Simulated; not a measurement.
# Ta2F: a trial structure relaxed, part 2 of 3

Where does Ta2F go from the start given, anti-rutile type (P4_2/mnm, No. 136)?

DFT PBE, scalar-relativistic, plane waves, PAW. Earlier steps stand in the parts before.

### Step 4. The relaxation

Contents of input.yaml:

```yaml
crystal:
  lattice:
    - [5.1156254054, 0.0, 0.0]
    - [0.0, 5.1156254054, 0.0]
    - [0.0, 0.0, 3.5619337426]
  atoms:
    - { symbol: Ta, position: [0.2931603439, 0.2931603439, 0.0] }
    - { symbol: Ta, position: [0.2068396561, 0.7931603439, 0.5] }
    - { symbol: Ta, position: [0.7068396561, 0.7068396561, 0.0] }
    - { symbol: Ta, position: [0.7931603439, 0.2068396561, 0.5] }
    - { symbol: F, position: [0.0, 0.0, 0.0] }
    - { symbol: F, position: [0.5, 0.5, 0.5] }
basis:
  ecutwfc: 420
kpoints:
  mp_grid: { grid: [8, 8, 10] }
hamiltonian:
  xc: pbe
scf:
  occupations: { method: gaussian, width: 0.1 }
output:
  forces: true
  stress: true
  eigenvalues: true
relax:
  adjacent_minimum: "off"
  f_tol: 0.01
  max_steps: 80
  cell: { stress_tol: 0.05 }
```

Launch:

```console
$ dft run input.yaml --threads 1 --pin off --max-ram 2560MiB --backend cpu --events-out ev --progress --plain --runs-dir out
```

The log of the run:

```text
Warning: RAYON_NUM_THREADS=1 ignored (pool sized by the plan → 1); use --threads N
Engine: dft, x86_64-unknown-linux-gnu
Pseudopotentials: kind: paw
Pseudopotential: Ta, paw, valence charge 13, recommended cutoff 420 eV (normal), Ta.paw
Pseudopotential: F, paw, valence charge 7, recommended cutoff 420 eV (normal), F.paw
Functional definition: PBE
  parameter kappa = 0.804
  parameter beta = 0.06672455060314922
  exchange = pbe_x(kappa = kappa, mu = beta*pi^2/3)
  correlation = pbe_c(beta = beta)
Crystal: 6 atoms, lattice volume = 93.214 Å³
Basis set: ecut = 420 eV, 1819 PW (Γ), exchange–correlation on 72×72×48 points (8 copies of the dense FFT grid, shifted against one another)
Bands: 40, of which v1, the nominal top of the filled ones, is band 33 counted from 1 (32 counted from 0)
Symmetry: 16 space group operations
Space group: P42/mnm (ITA 136), of the structure as read, at distance tolerance 4.5e-5 Å
k-points: 90 of 640
Non-local potential: Ta, projectors of the file, l = 0: 3, l = 1: 2, l = 2: 2, l = 3: 1
Non-local potential: F, projectors of the file, l = 0: 2, l = 1: 2, l = 2: 1
PAW form: soft (Blöchl's): semilocal exchange-correlation on the pseudo side does not see the compensation charge
PAW one-centre angular grid: Ta, 590 points (default); XC on 64 Gauss nodes
PAW one-centre angular grid: F, 110 points (default); XC on 64 Gauss nodes
Initial density: superposition of atomic densities (neutral atoms: chi_scale 0, normalization atom), corrected by the library's trained network
Initial wavefunctions: pseudopotential atomic-orbital guess
Functional: x = pbe(κ = 0.804, μ = 0.2195149727645171), c = pbe(β = 0.06672455060314922)
SCF iter   1: F=—  HF=-41339.316565 eV  |F-HF|=—  |Δ(HF+E_count)|=         —  Δρ=8.64e-3  dr2=4.53e-2  ethr=1.77e-3  ⟨swp⟩=4.1  Hψ=13776  notcnv=0
preconditioner: auto → Kerker (q_TF=auto, 2.576 Å⁻¹)  [metal: Δε(μ)=0.011 eV  Ē_g=6.789 eV  σ=0.100 eV  W_gap=0.06  n_scr=30 (ndim 8)  ℏωp=21.1 eV  f_vac=0.000  D(μ)=3.28/eV (n_scr^D=30)]
SCF iter   2: F=—  HF=-41339.310262 eV  |F-HF|=—  |Δ(HF+E_count)|=   6.30e-3  Δρ=5.08e-3  dr2=1.61e-2  ethr=6.86e-5  ⟨swp⟩=1.0  Hψ=4325  notcnv=0
SCF iter   3: F=—  HF=-41339.307646 eV  |F-HF|=—  |Δ(HF+E_count)|=   2.62e-3  Δρ=7.60e-4  dr2=4.47e-4  ethr=2.43e-5  ⟨swp⟩=2.1  Hψ=4392  notcnv=0
SCF iter   4: F=—  HF=-41339.307576 eV  |F-HF|=—  |Δ(HF+E_count)|=   7.02e-5  Δρ=2.61e-4  dr2=4.59e-5  ethr=6.77e-7  ⟨swp⟩=2.0  Hψ=4842  notcnv=0
SCF iter   5: F=—  HF=-41339.307634 eV  |F-HF|=—  |Δ(HF+E_count)|=   5.80e-5  Δρ=5.23e-5  dr2=1.87e-6  ethr=6.95e-8  ⟨swp⟩=2.0  Hψ=4574  notcnv=0
SCF iter   6: F=-41339.307634 eV  HF=-41339.307634 eV  |F-HF|=2.65e-8  |Δ(HF+E_count)|=   1.45e-8  Δρ=9.84e-6  dr2=9.85e-8  ethr=1.52e-10  ⟨swp⟩=7.7  Hψ=16845  notcnv=0
SCF 1 converged in 6 iterations: F = -41339.307634 eV  dr2 = 9.85e-8
relax step   1: F+E_penalty+E_count = -41339.30763413 eV  Δ(F+E_penalty+E_count) = +0.000e0 eV  max|allowed force component| = 7.775e-2 eV/Å  Δτ_max = 0.0000 Å  P = +0.104 GPa  Ω = 93.214 Å³  (6 SCF iters, dr2 threshold 1.00e-7 eV, accepted)
Crystal: 6 atoms, lattice volume = 93.158 Å³
Basis set: ecut = 420 eV, 1811 PW (Γ), exchange–correlation on 72×72×48 points (8 copies of the dense FFT grid, shifted against one another)
Initial density: handed on by an earlier stage of this run
Initial wavefunctions: those handed on with the density
iter 1 solved again at ethr=7.45e-6 eV; its pass at ethr=3.10e-3 eV (dr2=4.92e-3 eV) is discarded
SCF iter   1: F=—  HF=-41339.311783 eV  |F-HF|=—  |Δ(HF+E_count)|=         —  Δρ=2.16e-3  dr2=5.00e-3  ethr=7.45e-6  ⟨swp⟩=1.5  Hψ=16714  notcnv=0
preconditioner: auto → Kerker (q_TF=auto, 2.576 Å⁻¹)  [metal: Δε(μ)=0.018 eV  Ē_g=6.811 eV  σ=0.100 eV  W_gap=0.10  n_scr=30 (ndim 8)  ℏωp=21.1 eV  f_vac=0.000  D(μ)=3.02/eV (n_scr^D=18)]
SCF iter   2: F=—  HF=-41339.310859 eV  |F-HF|=—  |Δ(HF+E_count)|=   9.23e-4  Δρ=1.20e-3  dr2=1.64e-3  ethr=7.45e-6  ⟨swp⟩=1.1  Hψ=3608  notcnv=0
SCF iter   3: F=—  HF=-41339.310394 eV  |F-HF|=—  |Δ(HF+E_count)|=   4.66e-4  Δρ=1.48e-4  dr2=1.97e-5  ethr=2.49e-6  ⟨swp⟩=2.1  Hψ=4553  notcnv=0
SCF iter   4: F=—  HF=-41339.310456 eV  |F-HF|=—  |Δ(HF+E_count)|=   6.21e-5  Δρ=5.73e-5  dr2=1.94e-6  ethr=2.99e-8  ⟨swp⟩=2.2  Hψ=5982  notcnv=0
iter 5 did not close the SCF: its close was put off for the readings that it lacked (scf_convergence_deferred on its scf_iter line)
SCF iter   5: F=-41339.310455 eV  HF=-41339.310455 eV  |F-HF|=1.94e-8  |Δ(HF+E_count)|=   3.27e-7  Δρ=1.48e-5  dr2=1.25e-7  ethr=2.94e-9  ⟨swp⟩=2.0  Hψ=5024  notcnv=0
SCF iter   6: F=-41339.310455 eV  HF=-41339.310455 eV  |F-HF|=3.31e-9  |Δ(HF+E_count)|=   1.11e-9  Δρ=2.89e-6  dr2=9.34e-9  ethr=1.89e-10  ⟨swp⟩=3.1  Hψ=12592  notcnv=0
SCF 2 converged in 6 iterations: F = -41339.310455 eV  dr2 = 9.34e-9
relax step   2: F+E_penalty+E_count = -41339.31045535 eV  Δ(F+E_penalty+E_count) = -2.821e-3 eV  max|allowed force component| = 3.043e-2 eV/Å  Δτ_max = 0.0104 Å  P = +0.301 GPa  Ω = 93.158 Å³  energy of the carried Pulay correction = +9.831e-5 eV  (6 SCF iters, dr2 threshold 3.78e-7 eV, accepted)
Crystal: 6 atoms, lattice volume = 93.615 Å³
Basis set: ecut = 420 eV, 1813 PW (Γ), exchange–correlation on 72×72×48 points (8 copies of the dense FFT grid, shifted against one another)
iter 1 solved again at ethr=6.44e-6 eV; its pass at ethr=3.10e-3 eV (dr2=4.25e-3 eV) is discarded
SCF iter   1: F=—  HF=-41339.311065 eV  |F-HF|=—  |Δ(HF+E_count)|=         —  Δρ=1.77e-3  dr2=4.31e-3  ethr=6.44e-6  ⟨swp⟩=2.0  Hψ=16615  notcnv=0
preconditioner: auto → Kerker (q_TF=auto, 2.574 Å⁻¹)  [metal: Δε(μ)=0.023 eV  Ē_g=6.793 eV  σ=0.100 eV  W_gap=0.13  n_scr=30 (ndim 8)  ℏωp=21.0 eV  f_vac=0.000  D(μ)=3.14/eV (n_scr^D=22)]
SCF iter   2: F=—  HF=-41339.310268 eV  |F-HF|=—  |Δ(HF+E_count)|=   7.98e-4  Δρ=9.21e-4  dr2=1.33e-3  ethr=6.44e-6  ⟨swp⟩=1.0  Hψ=3602  notcnv=0
SCF iter   3: F=—  HF=-41339.309857 eV  |F-HF|=—  |Δ(HF+E_count)|=   4.11e-4  Δρ=3.12e-4  dr2=1.31e-4  ethr=2.01e-6  ⟨swp⟩=2.5  Hψ=4929  notcnv=0
SCF iter   4: F=—  HF=-41339.309898 eV  |F-HF|=—  |Δ(HF+E_count)|=   4.18e-5  Δρ=1.03e-4  dr2=1.11e-5  ethr=1.99e-7  ⟨swp⟩=2.0  Hψ=4927  notcnv=0
SCF iter   5: F=—  HF=-41339.309895 eV  |F-HF|=—  |Δ(HF+E_count)|=   3.02e-6  Δρ=2.13e-5  dr2=4.00e-7  ethr=1.68e-8  ⟨swp⟩=2.0  Hψ=4933  notcnv=0
SCF iter   6: F=-41339.309895 eV  HF=-41339.309895 eV  |F-HF|=7.91e-9  |Δ(HF+E_count)|=   7.14e-8  Δρ=3.52e-6  dr2=1.49e-8  ethr=4.71e-10  ⟨swp⟩=5.5  Hψ=13775  notcnv=0
SCF 3 converged in 6 iterations: F = -41339.309895 eV  dr2 = 1.49e-8
relax step   3: F+E_penalty+E_count = -41339.30989528 eV  Δ(F+E_penalty+E_count) = +5.601e-4 eV  max|allowed force component| = 4.393e-3 eV/Å  Δτ_max = 0.0068 Å  P = -0.459 GPa  Ω = 93.615 Å³  energy of the carried Pulay correction = -6.995e-4 eV  (6 SCF iters, dr2 threshold 3.11e-7 eV, accepted)
Crystal: 6 atoms, lattice volume = 93.362 Å³
iter 1 solved again at ethr=5.63e-7 eV; its pass at ethr=3.10e-3 eV (dr2=3.71e-4 eV) is discarded
SCF iter   1: F=—  HF=-41339.310752 eV  |F-HF|=—  |Δ(HF+E_count)|=         —  Δρ=5.18e-4  dr2=3.86e-4  ethr=5.63e-7  ⟨swp⟩=2.0  Hψ=16447  notcnv=0
preconditioner: auto → Kerker (q_TF=auto, 2.575 Å⁻¹)  [metal: Δε(μ)=0.008 eV  Ē_g=6.790 eV  σ=0.100 eV  W_gap=0.04  n_scr=30 (ndim 8)  ℏωp=21.0 eV  f_vac=0.000  D(μ)=3.06/eV (n_scr^D=18)]
SCF iter   2: F=—  HF=-41339.310748 eV  |F-HF|=—  |Δ(HF+E_count)|=   4.15e-6  Δρ=2.35e-4  dr2=1.08e-4  ethr=5.63e-7  ⟨swp⟩=2.0  Hψ=4094  notcnv=0
SCF iter   3: F=—  HF=-41339.310712 eV  |F-HF|=—  |Δ(HF+E_count)|=   3.59e-5  Δρ=9.06e-5  dr2=1.67e-5  ethr=1.64e-7  ⟨swp⟩=2.2  Hψ=4510  notcnv=0
iter 4 did not close the SCF: its close was put off for the readings that it lacked (scf_convergence_deferred on its scf_iter line)
SCF iter   4: F=-41339.310706 eV  HF=-41339.310706 eV  |F-HF|=3.77e-8  |Δ(HF+E_count)|=   5.99e-6  Δρ=2.00e-5  dr2=2.58e-7  ethr=2.53e-8  ⟨swp⟩=2.0  Hψ=4951  notcnv=0
iter 5 did not close the SCF: its close was put off for the readings that it lacked (scf_convergence_deferred on its scf_iter line)
SCF iter   5: F=-41339.310706 eV  HF=-41339.310706 eV  |F-HF|=2.91e-11  |Δ(HF+E_count)|=   4.31e-9  Δρ=2.32e-6  dr2=3.70e-9  ethr=3.91e-10  ⟨swp⟩=2.5  Hψ=5437  notcnv=0
SCF iter   6: F=-41339.310706 eV  HF=-41339.310706 eV  |F-HF|=2.18e-11  |Δ(HF+E_count)|=  3.78e-10  Δρ=4.60e-7  dr2=1.76e-10  ethr=5.61e-12  ⟨swp⟩=1.1  Hψ=9096  notcnv=0
SCF 4 converged in 6 iterations: F = -41339.310706 eV  dr2 = 1.76e-10
relax step   4: F+E_penalty+E_count = -41339.31070608 eV  Δ(F+E_penalty+E_count) = -8.108e-4 eV  max|allowed force component| = 1.374e-3 eV/Å  Δτ_max = 0.0001 Å  P = +0.006 GPa  Ω = 93.362 Å³  energy of the carried Pulay correction = -2.583e-4 eV  (6 SCF iters, dr2 threshold 6.00e-7 eV, accepted)
Initial wavefunctions: pseudopotential atomic-orbital guess (no wavefunctions were taken with the density)
iter 1 solved again at ethr=1.96e-8 eV; its pass at ethr=3.10e-3 eV (dr2=1.29e-5 eV) is discarded
SCF iter   1: F=—  HF=-41339.310965 eV  |F-HF|=—  |Δ(HF+E_count)|=         —  Δρ=4.48e-5  dr2=2.32e-7  ethr=1.96e-8  ⟨swp⟩=4.3  Hψ=25314  notcnv=0
preconditioner: auto → Kerker (q_TF=auto, 2.575 Å⁻¹)  [metal: Δε(μ)=0.009 eV  Ē_g=6.797 eV  σ=0.100 eV  W_gap=0.05  n_scr=30 (ndim 8)  ℏωp=21.0 eV  f_vac=0.000  D(μ)=3.07/eV (n_scr^D=18)]
SCF iter   2: F=—  HF=-41339.311041 eV  |F-HF|=—  |Δ(HF+E_count)|=   7.58e-5  Δρ=2.30e-5  dr2=5.82e-8  ethr=3.51e-10  ⟨swp⟩=2.0  Hψ=6201  notcnv=0
SCF iter   3: F=—  HF=-41339.311041 eV  |F-HF|=—  |Δ(HF+E_count)|=   1.60e-7  Δρ=2.29e-6  dr2=1.01e-9  ethr=8.82e-11  ⟨swp⟩=2.0  Hψ=4736  notcnv=0
SCF iter   4: F=—  HF=-41339.311041 eV  |F-HF|=—  |Δ(HF+E_count)|=   1.32e-9  Δρ=3.55e-7  dr2=6.85e-11  ethr=1.54e-12  ⟨swp⟩=2.0  Hψ=4862  notcnv=0
iter 5 did not close the SCF: its close was put off for the readings that it lacked (scf_convergence_deferred on its scf_iter line)
SCF iter   5: F=-41339.311041 eV  HF=-41339.311041 eV  |F-HF|=2.18e-11  |Δ(HF+E_count)|=  5.09e-11  Δρ=8.30e-8  dr2=5.83e-12  ethr=1.00e-12  ⟨swp⟩=1.0  Hψ=3600  notcnv=0
iter 6 did not close the SCF: its close was put off for the readings that it lacked (scf_convergence_deferred on its scf_iter line)
SCF iter   6: F=-41339.311041 eV  HF=-41339.311041 eV  |F-HF|=2.18e-11  |Δ(HF+E_count)|=  1.46e-11  Δρ=2.95e-8  dr2=4.00e-13  ethr=1.00e-12  ⟨swp⟩=1.0  Hψ=3600  notcnv=0
iter 7 did not close the SCF: its close was put off for the readings that it lacked (scf_convergence_deferred on its scf_iter line)
SCF iter   7: F=-41339.311041 eV  HF=-41339.311041 eV  |F-HF|=1.46e-11  |Δ(HF+E_count)|=    0.00e0  Δρ=6.04e-9  dr2=1.23e-14  ethr=1.00e-12  ⟨swp⟩=1.0  Hψ=3600  notcnv=0
iter 8 did not close the SCF: its close was put off for the readings that it lacked (scf_convergence_deferred on its scf_iter line)
SCF iter   8: F=-41339.311041 eV  HF=-41339.311041 eV  |F-HF|=1.46e-11  |Δ(HF+E_count)|=    0.00e0  Δρ=1.83e-9  dr2=2.72e-15  ethr=1.00e-12  ⟨swp⟩=1.0  Hψ=3600  notcnv=0
SCF iter   9: F=-41339.311041 eV  HF=-41339.311041 eV  |F-HF|=7.28e-12  |Δ(HF+E_count)|=  7.28e-12  Δρ=4.07e-10  dr2=8.62e-17  ethr=1.00e-12  ⟨swp⟩=1.0  Hψ=7561  notcnv=0
SCF 5 converged in 9 iterations: F = -41339.311041 eV  dr2 = 8.62e-17
relax step   5: F+E_penalty+E_count = -41339.31104075 eV  Δ(F+E_penalty+E_count) = -3.347e-4 eV  max|allowed force component| = 1.425e-3 eV/Å  Δτ_max = 0.0000 Å  P = +0.013 GPa  Ω = 93.362 Å³  stress off target by 4.58e-2 GPa  SCF on the basis re-selected at this cell (its energy is not comparable with the rows above)  (9 SCF iters)
basis re-selected at this cell: Δ(F+E_penalty+E_count) = -3.347e-4 eV, ΔP = +0.007 GPa vs the last step (what re-selecting the basis moved, of the pressure what is left beyond the Pulay correction that the steps carried, after the strain that the cell walked since its last selection, with what the two solves' SCF thresholds leave and, on support functions, any second-order correction that the steps lacked; it is no measure of the basis error at this ecutwfc). This SCF's stress stands 4.58e-2 GPa from its target on what of the cell is left free (relax.cell.stress_tol is 5.00e-2 GPa) and its largest allowed force component is 1.42e-3 eV/Å (relax.f_tol is 1.00e-2 eV/Å): within both
SCF converged after 9 iterations
Free energy (F): -41339.311041 eV
Harris-Foulkes:  -41339.311041 eV  (|F-HF|=7.28e-12)
Internal energy: -41339.295715 eV  (E = F + TS)
E sigma→0 (E₀):  -41339.303378 eV
Entropy (-TS):   -0.015326 eV (-2.554 meV/atom)
Fermi energy:    17.060456 eV
--- Per-component energies (eV) ---
  E_band       = -559.553967
  E_kinetic    = 1875.299234
  E_local      = -3614.973758  (includes V_loc(G=0)·N_el)
  E_nonlocal   = 202.524936
  E_hartree    = 1287.088542
  E_xc         = -1029.124104
  E_vxc        = -1015.348904  (∫ρ·V_xc dr)
  E_paw        = -33985.722906  (= ΣΔE_a)
  E_vpaw       = -581.237434  (= ΣTr[D̂ρ^β])
  E_aug_tail   = 0.004875  (compensation charges beyond the density's cutoff)
  E_ewald      = -6074.392534
  E_smearing   = -0.015326  (= −TS)
  E_closure    = -0.000000  (closes the sum)
  Σ components = -41339.311041   (vs F -41339.311041, Δ=0.00e0)
--- Forces (eV/Å), atoms counted from 1 ---
  atom   1  Ta    -0.00142468    -0.00142468    -0.00000000
  atom   2  Ta     0.00142468    -0.00142468     0.00000000
  atom   3  Ta     0.00142468     0.00142468     0.00000000
  atom   4  Ta    -0.00142468     0.00142468    -0.00000000
  atom   5  F      0.00000000     0.00000000    -0.00000000
  atom   6  F     -0.00000000     0.00000000     0.00000000
  max |Σ_I F_I| component: 1.73e-17 eV/Å
--- Stress (GPa, compression-positive) ---
       -0.002987      -0.000000      -0.000000
       -0.000000      -0.002987      -0.000000
       -0.000000      -0.000000       0.045808
  P = ⅓ Tr σ = 0.0133 GPa (0.133 kbar)
--- Band table (eV; the first three rows and the last of 90) ---
  k-point 0: bands = ["-51.8648", "-51.8167", "-51.8167", "-51.8071", "-19.1978", "-18.5167", "-18.4766", "-18.4766", "-18.4535", "-18.3075", "-18.3021", "-18.3021", "-18.1870", "-17.9963", "-17.9963", "-17.8854", "-11.9137", "-11.2431", "5.7815", "5.8103", "5.8103", "6.4795", "6.4795", "6.7063", "10.4279", "13.5168", "14.4408", "14.4408", "15.0926", "15.3007", "16.0765", "16.1490", "16.1490", "16.7640", "17.2422", "18.0540", "18.2038", "18.8783", "18.8783", "20.2278"]
  k-point 1: bands = ["-51.8631", "-51.8164", "-51.8164", "-51.8083", "-19.1813", "-18.5184", "-18.4706", "-18.4696", "-18.4696", "-18.3113", "-18.3113", "-18.2968", "-18.2093", "-18.0017", "-18.0017", "-17.8953", "-11.8882", "-11.2523", "5.7592", "5.8463", "5.8463", "6.4910", "6.4910", "6.6681", "10.6346", "13.5967", "14.3386", "14.3386", "15.1885", "15.1939", "15.9258", "16.3494", "16.3494", "16.9070", "17.2711", "17.8817", "18.4096", "18.8691", "18.8691", "19.5540"]
  k-point 2: bands = ["-51.8585", "-51.8159", "-51.8159", "-51.8118", "-19.1332", "-18.5234", "-18.5203", "-18.4504", "-18.4504", "-18.3353", "-18.3353", "-18.2659", "-18.2658", "-18.0167", "-18.0167", "-17.9241", "-11.8179", "-11.2810", "5.7263", "5.9324", "5.9324", "6.5270", "6.5270", "6.5601", "11.1954", "13.7894", "14.1888", "14.1888", "14.9543", "15.4873", "15.5687", "16.7523", "16.7523", "17.2588", "17.2729", "17.6144", "18.7948", "18.8214", "18.8472", "18.8472"]
  k-point 89: bands = ["-51.8322", "-51.8322", "-51.8158", "-51.8158", "-18.9948", "-18.9948", "-18.5204", "-18.5204", "-18.3869", "-18.3869", "-18.2873", "-18.2873", "-18.0342", "-18.0342", "-17.9990", "-17.9990", "-11.5154", "-11.5154", "6.0005", "6.0005", "6.0456", "6.0456", "6.6538", "6.6538", "13.2144", "13.2144", "14.6082", "14.6082", "15.1123", "15.1123", "15.3823", "15.3823", "17.3682", "17.3682", "17.8079", "17.8079", "18.8470", "18.8470", "18.9562", "18.9562"]
--- Relaxed structure (4 steps of the walk, 4 accepted, 1 SCFs on fresh bases) ---
  F+E_penalty+E_count = -41339.31104075 eV   max|allowed force component| = 1.425e-3 eV/Å   (the final SCF, on the basis selected at the relaxed cell)
  cell:  # Å, volume = 93.3621 Å³
    - [5.099850732654391, 1.6296939325326367e-34, -3.259387865065273e-33]
    - [1.6296939325326367e-34, 5.099850732654391, 2.390217767714534e-33]
    - [-2.2694632027868717e-33, 1.664273015377039e-33, 3.589679462899882]
  atoms:
    - { symbol: Ta, position: [0.29553008536923003, 0.29553008536923003, 1.8179909419322996e-34] }
    - { symbol: Ta, position: [0.20446991463076986, 0.7955300853692299, 0.49999999999999994] }
    - { symbol: Ta, position: [0.7044699146307697, 0.7044699146307697, -2.6427663852370506e-34] }
    - { symbol: Ta, position: [0.7955300853692299, 0.20446991463076986, 0.49999999999999994] }
    - { symbol: F, position: [-1.699929966718152e-19, -5.651715214023982e-20, -8.020703574775382e-35] }
    - { symbol: F, position: [0.49999999999999994, 0.49999999999999994, 0.49999999999999994] }
```

Wall time 98 s (1 thread of Intel Xeon Platinum 8488C (Sapphire Rapids), shared host); peak memory 0.56 GiB.

Relaxation path:

| step | E - E(step 1) (eV/cell) | largest force component (eV/Å) | pressure (GPa) | volume (Å³) |
| --- | --- | --- | --- | --- |
| 1 | 0.0000 | 0.0777 | 0.10 | 93.21 |
| 2 | -0.0028 | 0.0304 | 0.30 | 93.16 |
| 3 | -0.0023 | 0.0044 | -0.46 | 93.61 |
| 4 | -0.0031 | 0.0014 | 0.01 | 93.36 |
| 5 | -0.0034 | 0.0014 | 0.01 | 93.36 |

Step 1 is the start. Step 5 repeats the geometry before it on a plane-wave basis chosen anew for that cell, so its energy need not be comparable with the rows above.

|  | before | after | change |
| --- | --- | --- | --- |
| a (Å) | 5.116 | 5.100 | -0.3 % |
| b (Å) | 5.116 | 5.100 | -0.3 % |
| c (Å) | 3.562 | 3.590 | +0.8 % |
| volume (Å³/atom) | 15.54 | 15.56 | +0.2 % |
| shortest distance (Å) | 2.121 | 2.131 | +0.5 % |
| space group (0.01 Å) | P4_2/mnm | P4_2/mnm | same |

Forces and stress were held to the start's 16 operations: a distortion of lower symmetry was not tested.

### Step 5. Changed: accuracy high, ecutwfc left out

Contents of input.yaml:

```yaml
crystal:
  lattice:
    - [5.0998507327, 0.0, 0.0]
    - [0.0, 5.0998507327, 0.0]
    - [0.0, 0.0, 3.5896794629]
  atoms:
    - { symbol: Ta, position: [0.2955300854, 0.2955300854, 0.0] }
    - { symbol: Ta, position: [0.2044699146, 0.7955300854, 0.5] }
    - { symbol: Ta, position: [0.7044699146, 0.7044699146, 0.0] }
    - { symbol: Ta, position: [0.7955300854, 0.2044699146, 0.5] }
    - { symbol: F, position: [0.0, 0.0, 0.0] }
    - { symbol: F, position: [0.5, 0.5, 0.5] }
kpoints:
  mp_grid: { grid: [8, 8, 10] }
hamiltonian:
  xc: pbe
scf:
  occupations: { method: gaussian, width: 0.1 }
output:
  forces: true
  eigenvalues: true
  stress: true
accuracy: high
```

Launch:

```console
$ dft run input.yaml --threads 1 --pin off --max-ram 2560MiB --backend cpu --events-out ev --progress --plain --runs-dir out
```

The log of the run, cut to the lines that bear on the results:

```text
Warning: RAYON_NUM_THREADS=1 ignored (pool sized by the plan → 1); use --threads N
[...]
[... 4 set-up lines as earlier in the session ...]
[...]
Crystal: 6 atoms, lattice volume = 93.362 Å³
[...]
  atom   3  Ta     0.00142510     0.00142510     0.00000000
  atom   4  Ta    -0.00142510     0.00142510     0.00000000
  atom   5  F      0.00000000    -0.00000000     0.00000000
  atom   6  F      0.00000000     0.00000000     0.00000000
[...]
--- Stress (GPa, compression-positive) ---
       -0.002986       0.000000       0.000000
        0.000000      -0.002986       0.000000
        0.000000       0.000000       0.045808
  P = ⅓ Tr σ = 0.0133 GPa (0.133 kbar)
--- Band table (eV; the first three rows and the last of 90) ---
[...]
```

It took 18 s on 1 thread of Intel Xeon Platinum 8488C (Sapphire Rapids), shared host; peak memory 0.54 GiB.

| run | ending | energy change | pressure (GPa) | gap (eV) | force (eV/Å) | cycles | time |
| --- | --- | --- | --- | --- | --- | --- | --- |
| step 4 | converged | 0 | 0.0 | 0.00 | 0.00 | - | 98 s |
| variant | converged | 0.0 meV/atom | 0.0 | 0.00 | 0.00 | 9 | 18 s |

The changed input (accuracy level) leaves the energy the same to the digits printed.

### Step 6. Stability test: the unmoved cell on a coarse mesh

Contents of input.yaml:

```yaml
crystal:
  lattice:
    - [0.0, 0.0, 3.5896794629]
    - [5.0998507327, 0.0, 0.0]
    - [0.0, 5.0998507327, 0.0]
  atoms:
    - { symbol: Ta, position: [0.0, 0.2955300854, 0.2955300854] }
    - { symbol: Ta, position: [0.5, 0.2044699146, 0.7955300854] }
    - { symbol: Ta, position: [0.0, 0.7044699146, 0.7044699146] }
    - { symbol: Ta, position: [0.5, 0.7955300854, 0.2044699146] }
    - { symbol: F, position: [0.0, 0.0, 0.0] }
    - { symbol: F, position: [0.5, 0.5, 0.5] }
basis:
  ecutwfc: 420
kpoints:
  mp_grid: { grid: [6, 6, 6] }
hamiltonian:
  xc: pbe
scf:
  occupations: { method: gaussian, width: 0.1 }
output:
  forces: true
  stress: true
  eigenvalues: true
```

Launch:

```console
$ dft run input.yaml --threads 1 --pin off --max-ram 2560MiB --backend cpu --events-out ev --progress --plain --runs-dir out
```

The log of the run, cut to the lines that bear on the results:

```text
Warning: RAYON_NUM_THREADS=1 ignored (pool sized by the plan → 1); use --threads N
[...]
[... 4 set-up lines as earlier in the session ...]
[...]
Crystal: 6 atoms, lattice volume = 93.362 Å³
[...]
  atom   3  Ta    -0.03566518    -0.03566518     0.00000000
  atom   4  Ta     0.03566518    -0.03566518    -0.00000000
  atom   5  F      0.00000000    -0.00000000     0.00000000
  atom   6  F      0.00000000     0.00000000     0.00000000
[...]
--- Stress (GPa, compression-positive) ---
        0.159686       0.000000       0.000000
        0.000000       0.159686       0.000000
        0.000000       0.000000      -0.016611
  P = ⅓ Tr σ = 0.1009 GPa (1.009 kbar)
--- Band table (eV; the first three rows and the last of 40) ---
[...]
```

Run time: 6.7 s. Hardware: 1 thread of Intel Xeon Platinum 8488C (Sapphire Rapids), shared host; peak memory 0.43 GiB.

[end of part 2 of 3]
